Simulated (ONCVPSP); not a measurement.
# Pseudopotential generation for C: ONCV, PBE

Do these settings give a usable potential? It is generated, then checked for transferability, scattering, ghosts and hardness.

Method: ONCVPSP 4.0.1.1 (patched build), PBE, scalar-relativistic.

### 1 The atom and the settings

The settings as typed:

* element: carbon (C, Z = 6)
* type: optimised norm-conserving Vanderbilt (ONCV)
* frozen core: [He]
* valence charge: 4
* reference configuration: 2s2 2p2
* partial waves: 2s: rc 0.85 bohr, ncon 4, nbas 9, qcut 6.5 1/bohr, 3 projectors, debl 0.7 Ha; 2p: rc 2.15 bohr, ncon 4, nbas 8, qcut 6.8 1/bohr, 2 projectors, debl 1.3 Ha; d scattering state at 0.1 Ha: rc 1.60 bohr, ncon 3, nbas 7, qcut 6.6 1/bohr, 2 projectors, debl 1.9 Ha
* local potential: polynomial inside 0.55 bohr (lpopt 5, dvloc0 6 Ha)
* core correction: Teter function, fcfact 3.5, rcfact 1.3

### 2 Generating the potential

Input file C.dat:

```
# ATOM AND REFERENCE CONFIGURATION
# atsym  z   nc   nv     iexc    psfile
  C 6.00    1    2        4      upf
#
#   n    l    f
    1    0    2.00
    2    0    2.00
    2    1    2.00
#
# PSEUDOPOTENTIAL AND OPTIMIZATION
# lmax
    2
#
#   l,   rc,      ep,       ncon, nbas, qcut
    0    0.85    0.00    4    9    6.50
    1    2.15    0.00    4    8    6.80
    2    1.60    0.10    3    7    6.60
#
# LOCAL POTENTIAL
# lloc, lpopt,  rc(5),   dvloc0
    4    5    0.55    6.00
#
# VANDERBILT-KLEINMAN-BYLANDER PROJECTORs
# l, nproj, debl
    0    3    0.70
    1    2    1.30
    2    2    1.90
#
# MODEL CORE CHARGE
# icmod, fcfact, rcfact
    3    3.50    1.30
#
# LOG DERIVATIVE ANALYSIS
# epsh1, epsh2, depsh
   -2.00    5.00    0.02
#
# OUTPUT GRID
# rlmax, drl
    6.00    0.01
#
# TEST CONFIGURATIONS
# ncnf
    4
# nvcnf
#   n    l    f
    2
    2    0    2.00
    2    1    1.00
#
    2
    2    0    2.00
    2    1    0.00
#
    2
    2    0    1.00
    2    1    0.00
#
    2
    2    0    0.00
    2    1    4.00
#
```

Command:

```console
$ oncvpsp.x < C.dat > C.out
```

What the program wrote to C.out (without the consistency checks and plot data):

```text
ONCVPSP  (Optimized Norm-Conservinng Vanderbilt PSeudopotential)
scalar-relativistic version 4.0.1.1, modified

#   n    l    f        energy (Ha)
    1    0    2.00    -1.0046540E+01
    2    0    2.00    -5.0533470E-01
    2    1    2.00    -1.9423794E-01

Reference configufation results
  iterations    25
  all-electron total energy (Ha)   -3.77648101D+01

Begin loop to  construct optimized pseudo wave functions
and semi-local pseudopoentials for all angular momenta

   Wellstate for l =  0  n =  3
     eigenvalue =   0.1947
     asymptotic potential =   0.6947
     half-point radius =  6.3513

   Wellstate for l =  0  n =  4
     eigenvalue =   0.8947
     asymptotic potential =   1.3947
     half-point radius =  5.5226

Calculating optimized projector #   1

 for l=   0

    Fraction of norm inside rc  0.121772
    Optimizing pswf for qcut=   6.48 a_B^-1,  ecut=  21.00 Ha
    Residual kinetic energy error=  6.57D-04 Ha

    Energy error per electron        Cutoff
         Ha          eV             Ha
         0.01000     0.27211       12.25
         0.00100     0.02721       19.49
         0.00010     0.00272      173.20
         0.00001     0.00027      328.63

Calculating optimized projector #   2

 for l=   0

    Fraction of norm inside rc  0.027107
    Optimizing pswf for qcut=   6.48 a_B^-1,  ecut=  21.00 Ha
    Residual kinetic energy error=  5.21D-04 Ha

    Energy error per electron        Cutoff
         Ha          eV             Ha
         0.01000     0.27211        7.04
         0.00100     0.02721       16.43
         0.00010     0.00272       77.49
         0.00001     0.00027      313.21

Calculating optimized projector #   3

 for l=   0

    Fraction of norm inside rc  0.030913
    Optimizing pswf for qcut=   6.48 a_B^-1,  ecut=  21.00 Ha
    Residual kinetic energy error=  1.51D-03 Ha

    Energy error per electron        Cutoff
         Ha          eV             Ha
         0.01000     0.27211        9.20
         0.00100     0.02721       36.95
         0.00010     0.00272      160.86
         0.00001     0.00027      388.12

   Wellstate for l =  1  n =  4
     eigenvalue =   1.1058
     asymptotic potential =   1.6058
     half-point radius =  5.0244

Calculating optimized projector #   1

 for l=   1

    Fraction of norm inside rc  0.711697
    Optimizing pswf for qcut=   6.80 a_B^-1,  ecut=  23.11 Ha
    Residual kinetic energy error=  1.17D-07 Ha

    Energy error per electron        Cutoff
         Ha          eV             Ha
         0.01000     0.27211       10.11
         0.00100     0.02721       13.89
         0.00010     0.00272       16.92
         0.00001     0.00027       19.28

Calculating optimized projector #   2

 for l=   1

    Fraction of norm inside rc  0.153610
    Optimizing pswf for qcut=   6.80 a_B^-1,  ecut=  23.11 Ha
    Residual kinetic energy error=  1.85D-06 Ha

    Energy error per electron        Cutoff
         Ha          eV             Ha
         0.01000     0.27211       11.24
         0.00100     0.02721       15.52
         0.00010     0.00272       18.73
         0.00001     0.00027       21.32

   Wellstate for l =  2  n =  3
     eigenvalue =   0.1000
     asymptotic potential =   0.6000
     half-point radius = 17.8664

   Wellstate for l =  2  n =  4
     eigenvalue =   2.0000
     asymptotic potential =   2.5000
     half-point radius =  3.3525

Calculating optimized projector #   1

 for l=   2

    Fraction of norm inside rc  0.000868
    Optimizing pswf for qcut=   6.59 a_B^-1,  ecut=  21.70 Ha
    Residual kinetic energy error=  9.18D-09 Ha

    Energy error per electron        Cutoff
         Ha          eV             Ha
         0.01000     0.27211        0.31
         0.00100     0.02721        1.03
         0.00010     0.00272        3.51
         0.00001     0.00027        8.05

Calculating optimized projector #   2

 for l=   2

    Fraction of norm inside rc  0.213173
    Optimizing pswf for qcut=   6.59 a_B^-1,  ecut=  21.70 Ha
    Residual kinetic energy error=  2.73D-05 Ha

    Energy error per electron        Cutoff
         Ha          eV             Ha
         0.01000     0.27211        9.07
         0.00100     0.02721       14.82
         0.00010     0.00272       19.36
         0.00001     0.00027       24.32

Construct Vanderbilt / Kleinmman-Bylander projectors

B matrix Hermiticity error, ll=   0
   1   2    1.3570E-05
   1   3   -3.0480E-05
   2   3    7.5414E-06

  Orthonormal projector coefficients -2.2267E+02  9.8111E+01  4.9708E+00

B matrix Hermiticity error, ll=   1
   1   2   -2.8589E-05

  Orthonormal projector coefficients -1.4182E+00 -8.9696E-01

B matrix Hermiticity error, ll=   2
   1   2    2.6184E-06

  Orthonormal projector coefficients -4.7047E+00 -8.6751E-01

Model core correction analysis
  based on d2Exc/dn_idn_j

d2excae - all-electron derivatives

   -5.038905D-02   -4.242127D-02
   -4.242534D-02   -3.933224D-02

d2excps - pseudofunction derivatives with no core correction

   -4.980320D-02   -4.466059D-02
   -4.466310D-02   -4.158801D-02

rms 2nd derivative error    1.965570E-03

rmatch, rhocmatch    0.5749    2.3693

Teter function model core charge with specified parameters

d2excps - pseudofunction derivatives with core correction

   -4.950900D-02   -4.452728D-02
   -4.452995D-02   -4.154082D-02

rms 2nd derivative error    1.905060E-03

Pseudoatom total energy   -5.345376

Diagnostic tests using Vanderbilt-Kleinman-Bylander pseudopotentials
  1 or more projectors used as specified by nproj input data

   l    rcore       rmatch      e in        delta e   norm test  slope test

   0   0.8532584   0.8791652  -0.5053347   0.0000023   1.0000292   1.0000200
   0   0.8532584   0.8791652   0.1946653   0.0000289   1.0001626   1.0001626
   0   0.8532584   0.8791652   0.8946653   0.0000407   1.0001805   1.0001805

   1   2.1565901   2.2220689  -0.1942379  -0.0000007   1.0000153   1.0000204
   1   2.1565901   2.2220689   1.1057621   0.0000078   1.0000484   1.0000484

   2   1.6086685   1.6575111   0.1000000  -0.0000180   1.0000289   1.0000289
   2   1.6086685   1.6575111   2.0000000   0.0000125   1.0000985   1.0000985

 Testing for bound ghosts
   n   l    E NL Schr. Eq   E Basis Diag.   E Cutoff

       0                       -9.620222    610.57  WARNING - GHOST(-)
   1   0       -0.505332       -0.321226    610.57

   2   1       -0.194239       -0.192714     64.97

 Testing for highly-localized positive-energy ghosts
       l    <radius>/rc     E Basis Diag.   E Cutoff

       0        0.892505      125.654153    610.57  WARNING - GHOST(+)

       0        0.505087      212.005091    610.57  WARNING - GHOST(+)

Test configuration 0

   n   l     f        eae           eps        diff
   1   0  2.0000  -10.04653975
   2   0  2.0000   -0.50533470   -0.50533238    2.32D-06
   2   1  2.0000   -0.19423794   -0.19423859   -6.51D-07

    Total energies and differences
      AE_ref= -3.77648101D+01  AE_tst= -3.77648101D+01  dif=  0.00D+00
      PS_ref= -5.34537574D+00  PS_tst= -5.34537574D+00  dif= -1.42D-14
      PSP excitation error=  1.42D-14

Test configuration 1

   n   l     f        eae           eps        diff
   1   0  2.0000  -10.59828850
   2   0  2.0000   -0.94660504   -0.94508776    1.52D-03
   2   1  1.0000   -0.62491307   -0.62095702    3.96D-03

    Total energies and differences
      AE_ref= -3.77648101D+01  AE_tst= -3.73656641D+01  dif=  3.99D-01
      PS_ref= -5.34537574D+00  PS_tst= -4.94756346D+00  dif=  3.98D-01
      PSP excitation error=  1.33D-03

Test configuration 2

   n   l     f        eae           eps        diff
   1   0  2.0000  -11.33875003
   2   0  2.0000   -1.48389780   -1.47310685    1.08D-02

    Total energies and differences
      AE_ref= -3.77648101D+01  AE_tst= -3.64779494D+01  dif=  1.29D+00
      PS_ref= -5.34537574D+00  PS_tst= -4.07071081D+00  dif=  1.27D+00
      PSP excitation error=  1.22D-02

Test configuration 3

   n   l     f        eae           eps        diff
   1   0  2.0000  -12.19649715
   2   0  1.0000   -2.06185373   -2.04177350    2.01D-02

    Total energies and differences
      AE_ref= -3.77648101D+01  AE_tst= -3.47068548D+01  dif=  3.06D+00
      PS_ref= -5.34537574D+00  PS_tst= -2.31431635D+00  dif=  3.03D+00
      PSP excitation error=  2.69D-02

Test configuration 4

   n   l     f        eae           eps        diff
   1   0  2.0000  -10.11432822
   2   1  4.0000   -0.22387395   -0.22527121   -1.40D-03

    Total energies and differences
      AE_ref= -3.77648101D+01  AE_tst= -3.71409851D+01  dif=  6.24D-01
      PS_ref= -5.34537574D+00  PS_tst= -4.72106532D+00  dif=  6.24D-01
      PSP excitation error= -4.85D-04
```

It took 2.6 s on 1 thread of AMD EPYC 9R45, shared host.

All-electron and pseudo partial waves u(r) = r·R(r), from the program's wave files:

```
r (bohr)    2s AE   2s PS   2p AE   2p PS
   0.108  -0.3385  0.0547  0.0540  0.0211
   0.215  -0.2935  0.1171  0.1611  0.0807
   0.322  -0.1099  0.1951  0.2783  0.1709
   0.430   0.1076  0.2885  0.3877  0.2812
   0.538   0.3099  0.3964  0.4807  0.3976
   0.645   0.4777  0.5051  0.5553  0.5065
   0.752   0.6091  0.6114  0.6139  0.5992
   0.860   0.7057  0.7057  0.6573  0.6705
   0.968   0.7697  0.7697  0.6863  0.7173
   1.075   0.8059  0.8059  0.7026  0.7410
   1.182   0.8201  0.8201  0.7087  0.7462
   1.290   0.8169  0.8168  0.7064  0.7375
   1.398   0.8003  0.8003  0.6973  0.7199
   1.505   0.7743  0.7743  0.6832  0.6975
   1.612   0.7415  0.7415  0.6652  0.6730
   1.720   0.7039  0.7039  0.6442  0.6476
   1.828   0.6636  0.6636  0.6211  0.6222
   1.935   0.6224  0.6224  0.5968  0.5971
   2.042   0.5810  0.5810  0.5718  0.5718
   2.150   0.5398  0.5398  0.5462  0.5462
   2.258   0.4998  0.4998  0.5206  0.5206
   2.365   0.4617  0.4617  0.4955  0.4955
   2.472   0.4254  0.4254  0.4708  0.4708
   2.580   0.3908  0.3908  0.4465  0.4465
   2.688   0.3583  0.3583  0.4230  0.4230
   2.795   0.3283  0.3283  0.4005  0.4005
```

Densities times 4π (e/bohr³); a dash where the program caps the true core:

```
r (bohr)  pseudo valence  true core  model core
   0.108          0.5893          –       7.761
   0.322           1.298          –       4.561
   0.538           2.178      3.529       1.465
   0.752           2.592     0.3659      0.2193
   0.968           2.363    0.03926    0.007765
   1.182            1.76   0.004458   0.0001098
   1.398           1.186  0.0005097   3.038e-05
   1.612          0.7719  6.071e-05   7.569e-06
   1.828          0.4953  7.207e-06   3.268e-07
   2.042          0.3188  9.127e-07       8e-07
   2.258          0.2043      1e-07           0
   2.472          0.1318          0           0
   2.688         0.08508          0           0
```

### 3 Transferability, from the output's test configurations

Energies count from the reference configuration 2s2 2p2; the error is all-electron less pseudo.

```tsv
valence configuration	charge	ΔE all-electron (eV)	error AE − PS (meV)
2s2 2p1	+1	10.861	+36
2s2 2p0	+2	35.017	+332
2s1 2p0	+3	83.211	+732
2s0 2p4	0	16.975	-13
```

### 4 Logarithmic derivatives

Taken from the files of the generation run. The phase is arctan(r·R′/R) of the radial function R, unwrapped, with energies in Ha. A pole is an energy at which the radial function vanishes at the test radius. The pseudo phase is shifted by a multiple of π to meet the all-electron one at the reference energy. Levels narrower than the energy grid can be missing from the poles. The last column is the largest difference on the grid between −0.5 and +0.5 Ha.

| channel | radius (bohr) | reference (Ha) | poles AE | poles PS | window around the reference with phases within 0.05 rad (Ha) | largest difference near zero (rad) |
| --- | --- | --- | --- | --- | --- | --- |
| s | 0.86 | -0.51 | none | none | the whole range | 0.000 |
| p | 2.18 | -0.19 | 0.19, 3.50 | 0.19, 3.49 | the whole range | 0.000 |
| d | 1.63 | 0.10 | 4.17 | 4.16 | the whole range | 0.000 |

Phases (rad) along the scan:

```
E (Ha)    s AE    s PS    p AE    p PS
 -1.98   0.450   0.450   1.251   1.251
 -1.62   0.332   0.332   1.196   1.196
 -1.26   0.200   0.200   1.103   1.103
 -0.90   0.054   0.054   0.902   0.902
 -0.54  -0.099  -0.099   0.203   0.203
 -0.18  -0.254  -0.254  -1.131  -1.131
  0.18  -0.403  -0.403  -1.566  -1.566
  0.54  -0.541  -0.541  -1.796  -1.796
  0.90  -0.666  -0.665  -2.100  -2.100
  1.26  -0.775  -0.775  -2.920  -2.920
  1.62  -0.869  -0.869  -3.995  -3.995
  1.98  -0.951  -0.951  -4.363  -4.364
  2.34  -1.021  -1.021  -4.513  -4.514
  2.70  -1.082  -1.082  -4.598  -4.598
  3.06  -1.135  -1.135  -4.656  -4.657
  3.42  -1.181  -1.181  -4.703  -4.704
  3.78  -1.222  -1.222  -4.746  -4.748
  4.14  -1.258  -1.257  -4.791  -4.794
  4.50  -1.290  -1.290  -4.847  -4.851
  4.86  -1.318  -1.318  -4.930  -4.938
```

### 5 Plane-wave cutoff and ghosts

Read off the output, the cutoffs (Ha) at which the residual kinetic energy of the hardest occupied pseudo-wave falls to 1 and 0.1 mHa per electron: 19 Ha and 173 Ha.

The program's own ghost test: GHOST(-) flagged for s at -261.8 eV; GHOST(+) flagged for s at 3419.2 eV, s at 5769.0 eV.

Cutoff (Ha) at which the first wave of each channel reaches a given error (Ha per electron):

```
  error      s     p    d
1.0e-02   12.2  10.1  0.3
3.2e-03   15.8  12.1  0.5
1.0e-03   19.5  13.9  1.0
3.2e-04   37.8  15.5  2.0
1.0e-04  173.2  16.9  3.5
3.2e-05  297.5  18.3  5.6
1.0e-05  328.6  19.3  8.1
```

### 6 Outcome

| quantity | value |
| --- | --- |
| cutoffs for 1 and 0.1 mHa per electron, occupied waves | 19 Ha and 173 Ha |
| bound ghosts | s at -261.78 eV |
| GHOST(+) flags | s at 3419 eV, s at 5769 eV |
| largest test error (AE − PS) | +732 meV, for 2s1 2p0 |
| largest phase difference near zero energy, channels read | 0.000 rad |
| rms error of d²Exc/dn², without and with the model core | 1.97 and 1.91 mHa |

It has a bound ghost (s), a state that the atom doesn't have, and that rules the file out. Close by lies the frozen 1s level (-273.4 eV). By total energies transferability is poor: the largest error is 732 meV on 83.2 eV, for 2s1 2p0. That test lies far up in energy; among those under 40 eV, nearer to bonding, the largest error is 332 meV. It counts as of middling hardness, with 19 Ha needed at the looser tolerance. The tighter tolerance needs 173 Ha, and converged work needs a cutoff nearer that. At the looser tolerance the 2s wave is the slowest; 2p needs 14 Ha. Near zero energy the phases of the channels with partial waves agree within 0.001 rad. The program also flags highly localised states, GHOST(+) (s).
